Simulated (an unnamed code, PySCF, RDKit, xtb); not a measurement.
**GaBPH2F: from the formula to a structure**

Task: start from the formula GaBPH2F, draw up candidate structures, narrow them down in stages, and characterise the one that lies lowest at 200 K.

The funnel: GFN2-xTB relaxations, single points with a density functional, relaxations at B3LYP-D3(BJ)/def2-SVP, harmonic vibrations, and a last energy at a higher level. All values are calculated.

7 further runs of the same task are left out: 7 set aside as unsound or not needed.

**1. Drawing up candidates**

All bonding patterns within simple valence rules are listed by program: one Lewis structure each, at most two rings and one unusual centre or charged pair. O–O, O–halogen and N–halogen bonds and N–N–N chains are not drawn. That gives 49 candidates.

c045 B[P-][Ga+][F]; c049 F/P=[B]/[GaH2]; c054 [B][GaH][P@H]F; c097 [F][Ga@H-]1[B]=[P@H+]1; c117 F[B](P)[Ga]; c145 F/P=[BH-]/[GaH+]; c155 F[B]1[P@H][GaH]1; c177 FB[P@H][Ga] (triplet); c191 F[P@]1[BH][GaH]1; c203 [BH2][Ga+][P-]F; c223 B[P@](F)[Ga] (triplet); c231 F[B@H-]1[P@H][Ga+]1; c251 [B][Ga]([F])[PH2]; c301 B#[P@@H][GaH][F]; c331 F[P@@H]#[B-][GaH+]; c430 [F][Ga+][BH-]=P; c446 B#[P@@](F)[GaH2]; c450 B#[P+][GaH2-][F]; c478 F[P@@H]1=[BH-][Ga+]1; c485 F[P@H][BH][Ga]; c488 F[P@H]#[B-][GaH+]; c513 F[B-](=P)[GaH+]; c529 F[P@]1[BH2-][Ga+]1; c536 F[B@@H-]1[P@H][Ga+]1; c550 F/B=[P]/[GaH2]; c566 F/B=[P]\[GaH2]; c594 [F][Ga@H-]1[B]=[P@@H+]1; c602 B[P@](F)[Ga]; c612 F[P@@H]1=[B][GaH]1; c623 [B][GaH][P@H]F (triplet); c630 B#[P@H][GaH][F]; c655 [F][Ga]1[BH][P@H]1; c670 FB[P-][GaH+]; c689 F/P=[BH-]\[GaH+]; c707 B=[P][GaH][F]; c714 [F][Ga@@H-]1[B]=[P@@H+]1; c741 F[P@@+]1=[B][GaH2-]1; c783 FB[P@H][Ga]; c813 B#[P@](F)[GaH2]; c821 B=[P@H](F)[Ga] (triplet); and 9 more.

Candidates are built by distance geometry, with a force field where one applies, in up to four conformers (letters a to d). 16 starts with atoms placed at random are added, to find patterns that the rules miss.

**2. Search with GFN2-xTB**

All 96 starts are relaxed the same way. One of them, c380 (atoms placed at random), in full:

start.xyz

```xyz
6
c380
B     -0.433470    -0.520800     0.369020
F     -1.645440     0.896410     0.532780
Ga    -0.337950     1.396090    -1.243020
P      1.087870    -1.454540    -0.757840
H      0.861890    -0.103030    -1.671270
H     -0.930440    -0.462860     1.337730
```

On the command line:

```bash
$ xtb start.xyz --gfn 2 --opt
```

Standard output (excerpt; [...] marks lines left out):

```text
* xtb version 6.7.1
[...]
          :  # basis functions                  30          :
[...]
          :  # electrons                        20          :
[...]
          :  Hamiltonian                  GFN2-xTB          :
[...]
          :  net charge                          0          :
          :  unpaired electrons                  0          :
[...]
   *** convergence criteria satisfied after 15 iterations ***
[...]
   *** GEOMETRY OPTIMIZATION CONVERGED AFTER 42 ITERATIONS ***
[...]
   *** convergence criteria satisfied after 3 iterations ***
[...]
         ::                     SUMMARY                     ::
         :::::::::::::::::::::::::::::::::::::::::::::::::::::
         :: total energy             -10.760055977396 Eh    ::
         :: gradient norm              0.000940083278 Eh/a0 ::
         :: HOMO-LUMO gap              2.864803838461 eV    ::
         ::.................................................::
         :: SCC energy               -10.799455998881 Eh    ::
         :: -> isotropic ES            0.045135370538 Eh    ::
         :: -> anisotropic ES          0.002077904374 Eh    ::
         :: -> anisotropic XC          0.000492577334 Eh    ::
         :: -> dispersion             -0.003947772167 Eh    ::
         :: repulsion energy           0.039400021484 Eh    ::
         :: add. restraining           0.000000000000 Eh    ::
         :: total charge              -0.000000000000 e     ::
         :::::::::::::::::::::::::::::::::::::::::::::::::::::
[...]
        10        2.0000           -0.3359603              -9.1419 (HOMO)
        11                         -0.2306807              -6.2771 (LUMO)
[...]
          | TOTAL ENERGY              -10.760055977396 Eh   |
          | GRADIENT NORM               0.000940083278 Eh/α |
          | HOMO-LUMO GAP               2.864803838461 eV   |
           -------------------------------------------------
[...]
```

**3. The minima found**

96 of the 96 relaxations converged; 44 ended on a minimum already found. 52 distinct structures remain, the lowest 22 here:

| label | start | SMILES after | spin | energy (kcal/mol) | note |
| --- | --- | --- | --- | --- | --- |
| c045b | drawn | B[P-][Ga+][F] | singlet | 0.0 |  |
| c254 | random and drawn | FB[PH][Ga] | singlet | 0.4 |  |
| c825 | random and drawn | [BH2][P]1[F][Ga]1 ‡ | singlet | 7.1 |  |
| c783a | drawn and random | FB[P@H][Ga] | singlet | 8.2 |  |
| c200 | random | [BH2][P].[F][Ga] ‡ | singlet | 13.7 | fell apart |
| c485b | drawn and random | [BH][PH].[F][Ga] ‡ | singlet | 16.3 | fell apart |
| c485a | drawn | [BH][PH].[F][Ga] ‡ | singlet | 16.7 | fell apart |
| c162 | random | [BH][PH].[F][Ga] ‡ | singlet | 17.2 | fell apart |
| c430a | drawn | [F][Ga+][BH-]=P | singlet | 17.4 |  |
| c655b | drawn | [BH][PH].[F][Ga] ‡ | singlet | 17.7 | loosely bound |
| c655a | drawn | [BH][PH].[F][Ga] ‡ | singlet | 17.7 | loosely bound |
| c478a | drawn | [BH][PH].[F][Ga] ‡ | singlet | 19.9 | loosely bound |
| c430b | drawn | [F][Ga+][BH-]=P | singlet | 20.0 |  |
| c689a | drawn and random | B=[P][GaH][F] | singlet | 23.7 | bonds changed |
| c707a | drawn | B=[P][GaH][F] | singlet | 24.6 |  |
| c223a | drawn | B[P-][Ga+][F] | triplet | 27.2 | bonds changed |
| c223b | drawn | B[P-][Ga+][F] | triplet | 27.3 | bonds changed |
| c670a | drawn | FB[P-][GaH+] | singlet | 34.9 |  |
| c450a | drawn | [F][B][P][GaH2] ‡ | singlet | 50.8 | bonds changed |
| c949a | drawn | F[BH][Ga+][PH-] | singlet | 58.2 |  |
| c155a | drawn | F[B]1[P@H][GaH]1 | singlet | 59.6 |  |
| c513a | drawn | F[B-](=P)[GaH+] | singlet | 59.7 |  |

‡ marks the bonded skeleton alone, with all bonds drawn single: no Lewis structure was assigned that passes a check against the bond lengths.

GFN2-xTB has no spin polarisation, so it can't rank spin states and is rough for open shells.

**4. Second filter: single points**

A choice of the minima (the low ones first, few conformers of a pattern, up to a cap) and the lowest that fell apart get a single point at r2SCAN-D4/def2-SVP on the tight-binding geometry, and one at HF/STO-3G for comparison. The lowest singlets are also tried as triplets at the same geometry (label ending in t). Within 40 kcal/mol but not screened, among others: c478a. The first, c045b:

input.yaml

```yaml
crystal:
  periodic: [false, false, false]
  atoms:
    - {symbol: B, position_ang: [-1.796570, 0.180900, -1.493315]}
    - {symbol: F, position_ang: [3.071411, 0.230200, -0.079740]}
    - {symbol: Ga, position_ang: [1.367883, 0.120822, -0.628391]}
    - {symbol: P, position_ang: [-0.392942, -0.846373, -1.900631]}
    - {symbol: H, position_ang: [-2.816205, -0.085490, -2.005683]}
    - {symbol: H, position_ang: [-1.753667, 1.091847, -0.754674]}
basis:
  gaussian:
    orbitals: def2-SVP
hamiltonian:
  xc: r2scan
  dispersion: d4
scf:
  lower_state_search: off
output: {orbitals: {seedname: orbitals}}
```

On the command line:

```bash
$ dft run input.yaml --threads 2 --pin off --max-ram 4350MiB --events-out events.jsonl --progress --plain --runs-dir runs
```

Standard output (excerpt; [...] marks lines left out):

```text
Warning: RAYON_NUM_THREADS=2 ignored (pool sized by the plan → 2); use --threads N
Functional definition: r2SCAN
  name "r2SCAN"
[...]
980 factors; their error is unknown
[...]
mean field -65077.72723868 eV, -2391.5623647535 hartree, gradient 3.7e-6 eV, S^2 0.000000; 0 other end points of the search recorded, 0 dependent functions left out
reference -65077.72724985 eV, -2391.5623651643 hartree; 31, 31 occupied and 57, 57 virtual orbitals, 980 factors
Total energy: -65077.75639304 eV, -2391.5634361564 hartree
Checks for a lower state left out: stability, starts, cluster_reference, orbital_swaps, neighbouring_geometries, increment
```

Wall time 0.74 s (2 threads of Intel Xeon 6975P-C (Granite Rapids), shared host).

Relative energies in kcal/mol, each column from its lowest structure that stays in one piece:

| label | SMILES | spin | GFN2-xTB | HF/STO-3G | r2SCAN-D4/def2-SVP |
| --- | --- | --- | --- | --- | --- |
| c783a | FB[P@H][Ga] | singlet | 8.2 | 59.1 | 0.0 |
| c254 | FB[PH][Ga] | singlet | 0.4 | 66.2 | 2.1 |
| c670a | FB[P-][GaH+] | singlet | 34.9 | 56.9 | 12.5 |
| c689a | B=[P][GaH][F] | singlet | 23.7 | 72.8 | 20.0 |
| c707a | B=[P][GaH][F] | singlet | 24.6 | 67.9 | 20.1 |
| c045b | B[P-][Ga+][F] | singlet | 0.0 | 82.5 | 25.0 |
| c430a | [F][Ga+][BH-]=P | singlet | 17.4 | 112.6 | 29.7 |
| c825 | [BH2][P]1[F][Ga]1 ‡ | singlet | 7.1 | 96.3 | 31.6 |
| c430b | [F][Ga+][BH-]=P | singlet | 20.0 | 126.0 | 34.6 |
| c655a | [BH][PH].[F][Ga] ‡ | singlet | 17.7 | 131.9 | 38.6 |
| c655b | [BH][PH].[F][Ga] ‡ | singlet | 17.7 | 132.3 | 38.9 |
| c200 | [BH2][P].[F][Ga] ‡ | singlet | 13.7 | 117.3 | 44.3 |
| c223a | B[P-][Ga+][F] | triplet | 27.2 | 0.0 | 45.0 |
| c223b | B[P-][Ga+][F] | triplet | 27.3 | 3.4 | 45.0 |
| c783at | FB[P@H][Ga] | triplet | – | – | 56.9 |
| c869a | [F][Ga+][BH-]=P | triplet | 62.2 | 32.2 | 58.3 |
| c869b | [BH][PH][Ga][F] | triplet | 59.9 | 34.8 | 67.6 |
| c821b | [BH][PH][Ga][F] | triplet | 63.0 | 34.2 | 67.7 |
| c670at | FB[P-][GaH+] | triplet | – | – | 70.8 |

‡ marks the bonded skeleton alone, with all bonds drawn single: no Lewis structure was assigned that passes a check against the bond lengths.

Measured from c783a, GFN2-xTB misplaces c045b by 33 kcal/mol against r2SCAN-D4/def2-SVP, so minima dropped on its energies alone could hide the lowest isomer.

**5. Patterns that tight binding lost**

Some ordinary bonding patterns rearranged or fell apart under GFN2-xTB. Their starts are relaxed at r2SCAN-D4/def2-SVP instead (label ending in r). The first, c655ar:

input.yaml

```yaml
basis:
  gaussian:
    orbitals: def2-SVP
crystal:
  periodic: [false, false, false]
  atoms:
    - {symbol: B, position_ang: [1.505653, -0.495348, -2.262561]}
    - {symbol: F, position_ang: [-1.897463, -1.277997, -2.928460]}
    - {symbol: Ga, position_ang: [-0.434708, -0.186981, -2.284465]}
    - {symbol: P, position_ang: [1.024802, 1.081588, -1.254475]}
    - {symbol: H, position_ang: [2.207120, -1.131767, -2.923575]}
    - {symbol: H, position_ang: [1.440315, 2.318413, -1.785561]}
hamiltonian:
  xc: r2scan
  dispersion: d4
scf:
  lower_state_search: off
relax:
  f_tol: 0.01
output: {orbitals: {seedname: orbitals}}
```

On the command line:

```bash
$ dft run input.yaml --threads 2 --pin off --max-ram 4350MiB --events-out events.jsonl --progress --plain --runs-dir runs
```

Standard output (excerpt; [...] marks lines left out):

```text
Warning: RAYON_NUM_THREADS=2 ignored (pool sized by the plan → 2); use --threads N
[...]
Functional definition: r2SCAN
  name "r2SCAN"
[...]
980 factors; their error is unknown
[...]
mean field -65075.97442929 eV, -2391.4979501967 hartree, gradient 3.0e-6 eV, S^2 0.000000; 0 other end points of the search recorded, 0 dependent functions left out
[...]
reference -65075.97443985 eV, -2391.4979505847 hartree; 31, 31 occupied and 57, 57 virtual orbitals, 980 factors
[...]
Atom 2 at    -0.455259    -0.876993    -2.563551 Å, force    -0.000048     0.001417     0.000602 eV/Å
Atom 3 at     0.723360     1.257306    -1.795328 Å, force     0.000267    -0.000402    -0.000122 eV/Å
Atom 4 at     2.471542    -0.889747    -2.619179 Å, force    -0.000345     0.000483     0.000107 eV/Å
Atom 5 at     1.824017     2.133012    -1.491258 Å, force    -0.000005    -0.000385    -0.000185 eV/Å
Dipole moment:     0.228287    -0.201816    -0.078234 e Å
Checks for a lower state left out: stability, starts, cluster_reference, orbital_swaps, neighbouring_geometries, increment
```

Run time: 11 s. Hardware: 2 threads of Intel Xeon 6975P-C (Granite Rapids), shared host.

Energies at r2SCAN-D4/def2-SVP after that relaxation, from the lowest structure of the screen (which was not relaxed at this level):

| label | SMILES | spin | energy (kcal/mol) |
| --- | --- | --- | --- |
| c655ar | [F][Ga]1[BH][P@H]1 | singlet | 22.5 |
| c301ar | [F][GaH][B]1[H][P]1 ‡ | singlet | 35.8 |
| c612ar | F[P@@H]1=[B][GaH]1 | singlet | 83.0 |

‡ marks the bonded skeleton alone, with all bonds drawn single: no Lewis structure was assigned that passes a check against the bond lengths.

(Part 1 of 3 ends here.)
